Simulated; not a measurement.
# Y3Mg: the cost of one run

Computed with the Python package of the program. Level of theory: DFT PBE, plane waves, PAW.

## Step 1: The structure

It takes space group Fm-3m (No. 225, cubic). Conventional cell: a = 7.837 Å, b = 7.837 Å, c = 7.837 Å, α = 90.00°, β = 90.00°, γ = 90.00°. Y (site symmetry m-3m) is surrounded by 8 Y at 3.39 Å. Around Y (site symmetry -43m) lie 4 Y at 3.39 Å and 4 Mg at 3.39 Å. Mg (site symmetry m-3m) has 8 Y at 3.39 Å as nearest neighbours.

The script holds or builds the structure itself.

## Step 2: The script

strain_y3mg.py

```python
"""Energy of Y3Mg under tetragonal strain, ions carried with the cell."""

import dft as az
import numpy as np
from tabulate import tabulate

SIGMA = 0.1
XC = "PBE"
ECUT = 520
MESH = (5, 5, 5)

VECTORS = np.array([
    [0.0, 3.918549, 3.918549],
    [3.918549, 0.0, 3.918549],
    [3.918549, 3.918549, 0.0],
])
SITES = [
    ("Y", [0.5, 0.5, 0.5]),
    ("Y", [0.25, 0.25, 0.25]),
    ("Y", [0.75, 0.75, 0.75]),
    ("Mg", [0.0, 0.0, 0.0]),
]


def build(cell):
    crystal = az.Crystal(lattice=az.Lattice.of(cell))
    for symbol, position in SITES:
        crystal = crystal.atom(symbol, position)
    return crystal

# clamped ions: the fractional positions stay as typed
values = np.linspace(-0.03, 0.03, 7)
energies = []
for d in values:
    strain = np.diag([d, d, (1 + d) ** -2 - 1])
    cell = VECTORS @ (np.eye(3) + strain)
    base = build(cell).calculation()
    base = base.occupations(az.OccupationsMethod.METHFESSEL_PAXTON, width=SIGMA)
    base = base.functional(XC)
    base = base.basis(ECUT).kpoints(*MESH)
    base = base.stress()
    rep = base.run(threads=1, backend="cpu").report
    energies.append(rep["free_energy_ev"] / len(SITES))
    s = rep["stress_gpa"]
    print(f"d = {d:+.4f}  stress xx yy zz xy (GPa): {s[0][0]:8.3f} {s[1][1]:8.3f} {s[2][2]:8.3f} {s[0][1]:8.3f}")
energies = np.array(energies)

print(tabulate(zip(values, 1000 * (energies - energies.min())), headers=["strain", "dE (meV/atom)"], floatfmt=".3f"))
curvature = 2 * np.polyfit(values, energies, 3)[1]
volume = abs(np.linalg.det(VECTORS)) / len(SITES)
print(f"d2E/dd2 over the volume: {curvature / volume * 160.21766:.1f} GPa")
```

## Step 3: The run

The run is started by

```
$ python strain_y3mg.py
```

What time and memory should one allow on 1 thread of Intel Xeon 6975P-C (Granite Rapids), shared host?

About 15 s, with a peak of 0.5 GiB.
